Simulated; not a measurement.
**SiNH3ClO (SMILES [NH][SiH](O)Cl) at UMP2/def2-SVP**

Aim: the energy change on altering one bond length of SiNH3ClO at UMP2/def2-SVP, from 2 runs. 

The calculation is run with an electronic-structure code.

127 further runs of the same task are left out: 1 that didn't finish, 126 set aside as unsound or not needed. Runs told in other sessions of the task aren't counted.

### 1 The structure to begin with

SiNH3ClO has 7 atoms, charge 0, and is taken as a doublet. As SMILES, `[NH][SiH](O)Cl`. The coordinates come from a PBE0-D4/def2-TZVP relaxation. This is one conformer, not always the lowest.

Bond lengths: N1–Si2 1.738 Å, Si2–O3 1.624 Å, Si2–Cl4 2.056 Å, N1–H5 1.022 Å, Si2–H6 1.475 Å, O3–H7 0.960 Å. Angles: N1–Si2–O3 110.0°, N1–Si2–Cl4 103.5°, O3–Si2–Cl4 112.0°, N1–Si2–H6 116.4°, O3–Si2–H6 106.1°, Cl4–Si2–H6 109.1°, Si2–N1–H5 114.8°, Si2–O3–H7 118.0°.

### 2 A single-point energy at UMP2/def2-SVP

input.yaml reads:

```yaml
crystal:
  periodic: [false, false, false]
  atoms:
    - {symbol: N, position_ang: [-0.309900, 1.111500, -0.879100]}
    - {symbol: Si, position_ang: [-0.073900, -0.114300, 0.330400]}
    - {symbol: O, position_ang: [1.465600, -0.630300, 0.304800]}
    - {symbol: Cl, position_ang: [-1.390000, -1.593900, -0.221000]}
    - {symbol: H, position_ang: [-1.151500, 1.677300, -0.756300]}
    - {symbol: H, position_ang: [-0.348600, 0.280200, 1.724700]}
    - {symbol: H, position_ang: [1.869600, -0.798400, -0.549200]}
basis:
  gaussian:
    orbitals: def2-SVP
total_charge: 0
magnetization:
  spin_polarized: true
  initial_magnetization: 1
correlation:
  method: mp2
  frozen_orbitals: {Cl: 5, H: 0, "N": 1, O: 1, Si: 5}
accuracy: high
```

On the command line:

```console
$ dft run input.yaml --threads 1 --pin off --max-ram 3480MiB --events-out events.jsonl --progress --plain --runs-dir runs
```

Standard output:

```text
Warning: RAYON_NUM_THREADS=1 ignored (pool sized by the plan → 1); use --threads N
Functional definition: HF
  name "HF"
  exchange = exact_x
  correlation = 0
1659 factors; integrals over basis functions are off by at most 4.1e-9 eV
mean field evaluation 1: about -23921.5944 eV, gradient 2.6e1 eV
mean field evaluation 2: about -23921.6052 eV, gradient 2.6e1 eV
mean field evaluation 4: about -23924.9147 eV, gradient 2.6e0 eV
mean field evaluation 8: about -23924.9901 eV, gradient 1.6e-1 eV
mean field evaluation 16: about -23924.8124 eV, gradient 2.6e0 eV
mean field -23924.99077783 eV, -879.2271941441 hartree, gradient 3.2e-8 eV, S^2 0.757215; 3 other end points of the search recorded, 0 dependent functions left out
12 core orbitals not correlated: weight in the atoms' cores, before any rotation towards them, 1.000 or more for the frozen orbitals, at most 0.000 for the correlated occupied ones
reference -23924.99077783 eV, -879.2271941441 hartree; 13, 12 occupied and 54, 55 virtual orbitals, 1659 factors
second order -14.72263062 eV of doubles, -0.00000000 eV of singles
Total energy: -23939.71340845 eV, -879.7682408400 hartree
```

Run time: 4.2 s. Hardware: 1 thread of Arm Neoverse V1, shared host; peak memory 0.26 GiB.

### 3 The distorted shape

run.yaml reads:

```yaml
crystal:
  periodic: [false, false, false]
  atoms:
    - symbol: N
      position_ang: [0.110918, 0.828588, -0.940503]
    - symbol: Si
      position_ang: [0.346918, -0.397212, 0.268997]
    - symbol: O
      position_ang: [1.886418, -0.913212, 0.243397]
    - symbol: Cl
      position_ang: [-0.969182, -1.876812, -0.282403]
    - symbol: H
      position_ang: [-1.151500, 1.677300, -0.756300]
    - symbol: H
      position_ang: [0.072218, -0.002712, 1.663297]
    - symbol: H
      position_ang: [2.290418, -1.081312, -0.610603]
basis:
  gaussian: {orbitals: def2-SVP}
magnetization: {spin_polarized: true, initial_magnetization: 1}
correlation: {method: mp2, frozen_orbitals: {Cl: 5, H: 0, "N": 1, O: 1, Si: 5}}
accuracy: high
```

On the command line:

```console
$ dft run run.yaml --threads 1 --pin off --max-ram 3480MiB --events-out events.jsonl --progress --plain --runs-dir runs
```

Standard output, shortened:

```text
Warning: RAYON_NUM_THREADS=1 ignored (pool sized by the plan → 1); use --threads N
[... 2 set-up lines as earlier in the session ...]
[...]
1660 factors; integrals over basis functions are off by at most 6.3e-9 eV
[...]
mean field -23922.57780875 eV, -879.1385191660 hartree, gradient 2.9e-8 eV, S^2 1.054873; 3 other end points of the search recorded, 0 dependent functions left out
12 core orbitals not correlated: weight in the atoms' cores, before any rotation towards them, 1.000 or more for the frozen orbitals, at most 0.000 for the correlated occupied ones
reference -23922.57780875 eV, -879.1385191660 hartree; 13, 12 occupied and 54, 55 virtual orbitals, 1660 factors
second order -14.51658801 eV of doubles, -0.00000000 eV of singles
Total energy: -23937.09439676 eV, -879.6719939356 hartree
```

Run time: 4.8 s. Hardware: 1 thread of Arm Neoverse V1, shared host; peak memory 0.25 GiB.

### 4 What came out

Level: UMP2/def2-SVP, 12 core orbitals frozen.

| quantity | value |
| --- | --- |
| first shape: total energy | -879.76824 Eh |
| first shape: correlation energy (12 core orbitals frozen) | -541.0 mEh |
| first shape: ⟨S²⟩ of the reference determinant | 0.757 |
| distorted shape: total energy | -879.67199 Eh |
| distorted shape: correlation energy (12 core orbitals frozen) | -533.5 mEh |
| distorted shape: ⟨S²⟩ of the reference determinant | 1.055 |
| energy change with the N1–H5 bond stretched from 1.022 to 1.532 Å | 2.619 eV |

**Reading.** With the N1–H5 bond stretched from 1.022 to 1.532 Å the energy rises by 2.62 eV (253 kJ/mol). The first shape isn't relaxed at this level, so the change isn't measured from a minimum. ⟨S²⟩ (distorted shape) is 1.05 where a pure doublet has 0.75: the reference is spin-contaminated.
